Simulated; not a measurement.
MoI:

```xyz
2
Lattice="3.6233 0.0000 0.0000 0.0000 3.6233 0.0000 0.0000 0.0000 5.0421" Properties=species:S:1:pos:R:3 pbc="T T T"
Mo    1.8116    1.8116    2.5210
I     0.0000    0.0000    2.5210
```

The cell was built by a generator and needn't be a form met in nature.

| Quantity | Value |
| --- | --- |
| Program | unnamed code |
| Task | relaxation of cell and atoms |
| Functional | LDA |
| Potentials or basis | built-in PAW |
| Cutoff | 420 eV (not typed: the program's choice for these potentials) |
| k mesh | 5 × 5 × 4 |
| Occupations | fermi-dirac, width 0.05 eV |
| Spin | no spin polarisation |

At the start: volume 33.10 Å³/atom.

How do energy, volume and symmetry change on relaxing?

It ends after 12 steps and the volume is 22.45 Å³/atom (-32.2 %); space group P4/mmm (No. 123, to 0.05 Å).

The path:
| step | energy change (eV) | largest force (eV/Å) | volume (Å³) |
| --- | --- | --- | --- |
| 1 | 0.0000 | 0.0000 | 66.19 |
| 2 | -0.2069 | 0.0000 | 69.39 |
| 3 | -0.3272 | 0.0000 | 65.29 |
| 4 | -0.4717 | 0.0000 | 60.74 |
| 5 | -0.6368 | 0.0000 | 57.30 |
| 6 | -0.8156 | 0.0000 | 53.83 |
| 7 | -1.0314 | 0.0000 | 50.39 |
| 8 | -1.2575 | 0.0000 | 47.35 |
| 9 | -1.3259 | 0.0000 | 44.12 |
| 10 | -1.3370 | 0.0000 | 45.25 |
| 11 | -1.3387 | 0.0000 | 44.90 |
| 12 | -1.3379 | 0.0000 | 44.90 |

Final structure:
```
Mo I
1.0
     3.78453    0.00000    0.00000
     0.00000    3.78453    0.00000
     0.00000    0.00000    3.13488
Mo I
1 1
Cartesian
  1.8923 1.8923 1.5674
  0.0000 0.0000 1.5674
```

Caveat: the volume moved by over 15 %; the plane-wave basis is chosen anew once the cell has moved, so the energies of steps on either side of that aren't comparable; an odd number of electrons without spin polarisation forces a metal; a magnetic or distorted state may lie lower; the PAW data sets come from PBE, with cores solved anew for the run's functional, which leaves a small shift of forces and pressure.

Timing: the LDA cell relaxation behind this (2 atoms in its input) took 9.4 s (wall time) on 2 threads of Arm Neoverse V2, with a peak memory of 0.32 GiB. Launch command: `dft run input.yaml --threads 2 --pin off --max-ram 5632MiB --backend cpu --events-out ev --progress --plain --runs-dir out`. The host was shared with other jobs. The program was a development build.
